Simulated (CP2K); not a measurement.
# GFN1-xTB run of C2H8OSi (SMILES CC[SiH2]O), part 2 of 2

CP2K 2026.2.

**3. The distorted shape**

Input file molecule.xyz:

```xyz
12

C     -2.477139    -0.091016    -0.771212
C     -0.193100    -0.595200     0.670600
Si     1.348100     0.138200    -0.088600
O      1.258000     1.782700    -0.229600
H     -2.399839    -0.477216    -1.791612
H     -2.674239     0.982384    -0.839512
H     -3.356539    -0.551216    -0.314012
H     -0.292100    -0.210900     1.691700
H     -0.031100    -1.675800     0.767200
H      1.555800    -0.473500    -1.435500
H      2.530600    -0.124900     0.769100
H      0.748100     2.137600    -0.957900
```

Input file job.inp:

```
&GLOBAL
  PROJECT_NAME job
  RUN_TYPE ENERGY
  PRINT_LEVEL MEDIUM
&END GLOBAL
&FORCE_EVAL
  METHOD QS
  &DFT
    CHARGE 0
    MULTIPLICITY 1
    &QS
      METHOD XTB
      EPS_DEFAULT 1.0E-10
      &XTB
        GFN_TYPE TBLITE
        &TBLITE
          METHOD GFN1
        &END TBLITE
        CHECK_ATOMIC_CHARGES F
      &END XTB
    &END QS
    &POISSON
      PERIODIC NONE
      POISSON_SOLVER ANALYTIC
    &END POISSON
    &SCF
      SCF_GUESS ATOMIC
      EPS_SCF 1.0E-06
      MAX_SCF 150
      ADDED_MOS 4
      &DIAGONALIZATION
        ALGORITHM STANDARD
      &END DIAGONALIZATION
      &MIXING
        METHOD DIRECT_P_MIXING
        ALPHA 0.4
      &END MIXING
      &SMEAR ON
        METHOD FERMI_DIRAC
        ELECTRONIC_TEMPERATURE [K] 300
      &END SMEAR
    &END SCF
    &PRINT
      &MOMENTS
        PERIODIC F
        REFERENCE COM
        MAX_MOMENT 1
      &END MOMENTS
      &MO ON
        ENERGIES T
        OCCUPATION_NUMBERS T
        NDIGITS 6
        &EACH
          QS_SCF 0
        &END EACH
        ADD_LAST NUMERIC
      &END MO
      &HIRSHFELD OFF
      &END HIRSHFELD
    &END PRINT
  &END DFT
  &SUBSYS
    &CELL
      ABC [angstrom] 21.9 19.8 19.5
      PERIODIC NONE
    &END CELL
    &TOPOLOGY
      COORD_FILE_NAME molecule.xyz
      COORD_FILE_FORMAT XYZ
      &CENTER_COORDINATES
      &END CENTER_COORDINATES
    &END TOPOLOGY
  &END SUBSYS
&END FORCE_EVAL
```

Started as:

```sh
$ OMP_NUM_THREADS=1 cp2k.psmp job.inp > job.out
```

Standard output:

```text
CP2K| version string:                                       CP2K version 2026.2
 CP2K| Input file name                                                   job.inp

 GLOBAL| Basis set file name                                           BASIS_SET
 GLOBAL| Potential file name                                           POTENTIAL
 GLOBAL| Coordinate file name                                       molecule.xyz
 GLOBAL| Method name                                                        CP2K
 GLOBAL| Project name                                                        job
 GLOBAL| Run type                                                         ENERGY
 GLOBAL| FFT library                                                       FFTW3
 GLOBAL| Diagonalization library                                       ScaLAPACK
 GLOBAL| Global print level                                               MEDIUM
 GLOBAL| Total number of message passing processes                             1
 GLOBAL| Number of threads for this process                                    1
 GLOBAL| CPU model name                     Intel(R) Xeon(R) Processor @ 2.70GHz

 CELL| Volume [angstrom^3]:                                          8455.590000
 CELL| Vector a [angstrom]:      21.900     0.000     0.000   |a| =    21.900000
 CELL| Vector b [angstrom]:       0.000    19.800     0.000   |b| =    19.800000
 CELL| Vector c [angstrom]:       0.000     0.000    19.500   |c| =    19.500000
 CELL| Angle (b,c), alpha [degree]:                                    90.000000
 CELL| Angle (a,c), beta  [degree]:                                    90.000000
 CELL| Angle (a,b), gamma [degree]:                                    90.000000
 CELL| Numerically orthorhombic:                                             YES
 CELL| Periodicity                                                          NONE

 GENERATE|  Preliminary Number of Bonds generated:                             0
 GENERATE|  Achieved consistency in connectivity generation.

                  #####   #####        #     #   #     #       #
                 #     # #     #      #    ##### #     #   # #####  ####
                 #     # #           #       #   ###   #       #   #    #
                 #     #  #####     #        #   #  #  #   #   #   ######
                 #   # #       #   #         #   #   # #   #   #   #
                 #    #  #     #  #          #   #  #  # # #   #    #   #
                  #### #  #####  #           #   ###   ##  #   #     ###

                                   GFN1-xTB
                                 Version 0.0

 xTB| Parameter file                                             xTB1_parameters
 xTB| Basis expansion STO-NG                                                   6
 xTB| Basis expansion STO-NG for Hydrogen                                      4
 xTB| Repulsive pair potential accuracy                               0.1000E-09
 xTB| Repulsive enhancement factor                                      0.000000
 xTB| Halogen interaction potential                                            T
 xTB| Halogen interaction potential cutoff radius                         20.000
 xTB| Nonbonded interactions                                                   F
 xTB| vdW potential type:                                              DFTD3(BJ)
 xTB| D3 Dispersion: Parameter                                         dftd3.dat
 xTB| Huckel constants ks kp kd                        1.850     2.250     2.000
 xTB| Huckel constants ksp k2sh                                  2.080     2.850
 xTB| Mataga-Nishimoto exponent                                            2.000
 xTB| Repulsion potential exponent                                         1.500
 xTB| Coordination number scaling kcn(s) kcn(p) kc     0.006    -0.003    -0.005
 xTB| Electronegativity scaling                                           -0.007
 xTB| Halogen potential scaling kxr kx2                          1.300     0.440
 xTB| SCC mixer:                                                       AUTO
 xTB| tblite accuracy:                                                 1.000E+00
 xTB| tblite SCC mixer damping:                                            0.400
 xTB| tblite SCC mixer iterations:                                           250
 xTB| tblite SCC mixer memory:                                               250
 xTB| tblite SCC mixer solver:                                         GVD
 xTB| tblite SCC mixer omega0:                                         1.000E-02
 xTB| tblite SCC mixer min weight:                                     1.000E+00
 xTB| tblite SCC mixer max weight:                                     1.000E+05
 xTB| tblite SCC mixer weight factor:                                  1.000E-02

 ATOMIC KIND INFORMATION

  1. Atomic kind: C                                     Number of atoms:       2

     Orbital Basis Set                                                 C _STO-6G

       Number of orbital shell sets:                                           2
       Number of orbital shells:                                               2
       Number of primitive Cartesian functions:                               12
       Number of Cartesian basis functions:                                    4
       Number of spherical basis functions:                                    4
       Norm type:                                                              3

     AE Potential information for                                         Carbon
       Gaussian exponent of the core charge distribution:               3.373250
       Electronic configuration (s p d ...):                       2   2   0   0

[... 93 lines left out ...]
 PW_GRID| Information for grid number                                          1
 PW_GRID| Cutoff [a.u.]                                                      1.0
 PW_GRID| spherical cutoff:                                                   NO
 PW_GRID|   Bounds   1            -10       9                Points:          20
 PW_GRID|   Bounds   2             -9       8                Points:          18
 PW_GRID|   Bounds   3             -9       8                Points:          18
 PW_GRID| Volume element (a.u.^3)   8.806         Volume (a.u.^3)     57061.1504
 PW_GRID| Grid span                                                    FULLSPACE

 POISSON| Solver                                                        ANALYTIC
 POISSON| Periodicity                                                       NONE

 Extrapolation method: initial_guess

 Number of electrons:                                                         26
 Number of occupied orbitals:                                                 13
 Number of molecular orbitals:                                                37

 Number of orbital functions:                                                 37
 Number of independent orbital functions:                                     37

 SCF WAVEFUNCTION OPTIMIZATION

  Step     Update method      Time    Convergence         Total energy    Change
  ------------------------------------------------------------------------------
     1 TBLite/Diag 0.40E+00    0.0     0.54413064       -14.5315943664 -1.45E+01
     2 TBLite/Diag 0.40E+00    0.0     1.07224364       -14.7347084761 -2.03E-01
     3 TBLite/Diag 0.40E+00    0.0     0.94964033       -14.9204241526 -1.86E-01
     4 TBLite/Diag 0.40E+00    0.0     0.45240433       -15.0043617730 -8.39E-02
     5 TBLite/Diag 0.40E+00    0.0     0.19506493       -15.0163025275 -1.19E-02
     6 TBLite/Diag 0.40E+00    0.0     0.08946920       -15.0183470317 -2.04E-03
     7 TBLite/Diag 0.40E+00    0.0     0.05122816       -15.0187379804 -3.91E-04
     8 TBLite/Diag 0.40E+00    0.0     0.02154272       -15.0190895817 -3.52E-04
     9 TBLite/Diag 0.40E+00    0.0     0.00036278       -15.0190898413 -2.60E-07
    10 TBLite/Diag 0.40E+00    0.0     0.00062309       -15.0190898354  5.89E-09
    11 TBLite/Diag 0.40E+00    0.0     0.00035563       -15.0190899355 -1.00E-07
    12 TBLite/Diag 0.40E+00    0.0     0.00000795       -15.0190899357 -2.09E-10
    13 TBLite/Diag 0.40E+00    0.0     0.00000426       -15.0190899357 -7.20E-12
    14 TBLite/Diag 0.40E+00    0.0     0.00000272       -15.0190899357 -1.04E-11
    15 TBLite/Diag 0.40E+00    0.0     0.00000116       -15.0190899357 -9.43E-13
    16 TBLite/Diag 0.40E+00    0.0     0.00000002       -15.0190899357 -5.33E-15

  *** SCF run converged in    16 steps ***

  Core Hamiltonian energy:                                    -15.19523231028732
  Repulsive potential energy:                                   0.14156968999741
  Electrostatic energy:                                         0.03797694280287
  Self-consistent dispersion energy:                            0.00000000000000
  Non-self consistent dispersion energy:                       -0.00340425822623
  Correction for halogen bonding:                               0.00000000000000
  Electronic entropic energy:                                  -0.00000000000067
  Fermi energy:                                                -0.37956418065253

  Total energy:                                               -15.01908993571394
  Total energy (extrapolated to T->0):                        -15.01908993571360

 MULLIKEN POPULATION ANALYSIS

  # Atom   Element   Kind        Atomic population                    Net charge
       1     C          1                 4.104022                     -0.104022
       2     C          1                 4.127992                     -0.127992
       3     Si         2                 3.658744                      0.341256
[... 8 lines of this table left out ...]
      12     H          4                 0.631965                      0.368035
 # Total charge                          26.000000                      0.000000

 TB_DIPOLE| Dipole type                                             non-periodic
 TB_DIPOLE| Ref. Point [Bohr]      22.01789881      18.86154440      18.28360457
 TB_DIPOLE| Moment [a.u.]          -0.30182676      -0.06266656      -0.29667737
 TB_DIPOLE| Moment [Debye]         -0.76716702      -0.15928250      -0.75407859
 TB_DIPOLE| Derivative [a.u.]       0.00000000       0.00000000       0.00000000

 MO| EIGENVALUES AND OCCUPATION NUMBERS
 MO|
 MO|  Index      Eigenvalue [a.u.]        Eigenvalue [eV]             Occupation
 MO|      1              -0.766927             -20.869144               2.000000
 MO|      2              -0.631934             -17.195786               2.000000
 MO|      3              -0.612193             -16.658624               2.000000
[... 33 lines of this table left out ...]
 MO|     37               1.308624              35.609462               0.000000
 MO| Sum:                                                              26.000000
 MO| E(Fermi):           -0.379564 a.u.        -10.328467 eV

 ENERGY| Total FORCE_EVAL ( QS ) energy [hartree]            -15.019089935713936

 MEMORY| Estimated peak process memory [MiB]                                 192

 -------------------------------------------------------------------------------
 ----                             MULTIGRID INFO                            ----
 -------------------------------------------------------------------------------
 total grid count     :          2652              cutoff [a.u.]            1.00

 -------------------------------------------------------------------------------
 -                                                                             -
 -                                T I M I N G                                  -
 -                                                                             -
 -------------------------------------------------------------------------------
 SUBROUTINE                       CALLS  ASD         SELF TIME        TOTAL TIME
                                MAXIMUM       AVERAGE  MAXIMUM  AVERAGE  MAXIMUM
 CP2K                                 1  1.0    0.008    0.008    0.116    0.116
 qs_energies                          1  2.0    0.000    0.000    0.090    0.090
 scf_env_do_scf                       1  3.0    0.000    0.000    0.081    0.081
 scf_env_do_scf_inner_loop           16  4.0    0.004    0.004    0.080    0.080
 qs_scf_new_mos                      16  5.0    0.001    0.001    0.068    0.068
 calculate_dm_sparse                 17  6.0    0.000    0.000    0.034    0.034
 cp_dbcsr_plus_fm_fm_t               17  7.0    0.001    0.001    0.033    0.033
 dbcsr_multiply_generic              17  8.0    0.001    0.001    0.024    0.024
 copy_dbcsr_to_fm                    33  6.4    0.001    0.001    0.017    0.017
 dbcsr_complete_redistribute         67  8.2    0.007    0.007    0.015    0.015
 eigensolver                         17  6.0    0.001    0.001    0.015    0.015
 make_m2s                            34  9.0    0.001    0.001    0.013    0.013
 qs_init_subsys                       1  2.0    0.004    0.004    0.012    0.012
 cp_fm_syevd                         17  7.0    0.000    0.000    0.012    0.012
 qs_diis_b_step                      15  6.0    0.000    0.000    0.011    0.011
 -------------------------------------------------------------------------------

 -------------------------------------------------------------------------------
```

Run time: 1.4 s. Hardware: 1 thread of Intel Xeon at 2.70GHz, shared host; peak memory 0.19 GiB.

**4. What came out**

This closing draws on all 2 parts.

At GFN1-xTB:

```
                                                         quantity         value
                                        first shape: total energy  -15.17531 Eh
           first shape: dipole moment (from atomic charges alone)        1.34 D
                                         first shape: HOMO energy     -11.44 eV
                                         first shape: LUMO energy      -4.68 eV
                                       first shape: HOMO–LUMO gap       6.76 eV
                                   first shape: dispersion energy  -9.44 kJ/mol
                                    distorted shape: total energy  -15.01909 Eh
       distorted shape: dipole moment (from atomic charges alone)        1.09 D
                                     distorted shape: HOMO energy     -10.99 eV
                                     distorted shape: LUMO energy      -9.66 eV
                                   distorted shape: HOMO–LUMO gap       1.33 eV
                               distorted shape: dispersion energy  -8.94 kJ/mol
energy change with the C1–C2 bond stretched from 1.526 to 2.748 Å      4.251 eV
```

**Reading.** One bond (distorted shape) is far stretched, which a spin-restricted single reference describes badly. With the C1–C2 bond stretched from 1.526 to 2.748 Å the energy rises by 4.25 eV (410 kJ/mol). The first shape isn't relaxed at this level, so the change isn't measured from a minimum. A restricted reference can't describe the breaking bond well at this length. The dipole (first shape) comes from point charges on the atoms alone, without atomic dipoles, so it is partial. The dipole (distorted shape) comes from point charges on the atoms alone, without atomic dipoles, so it is partial.
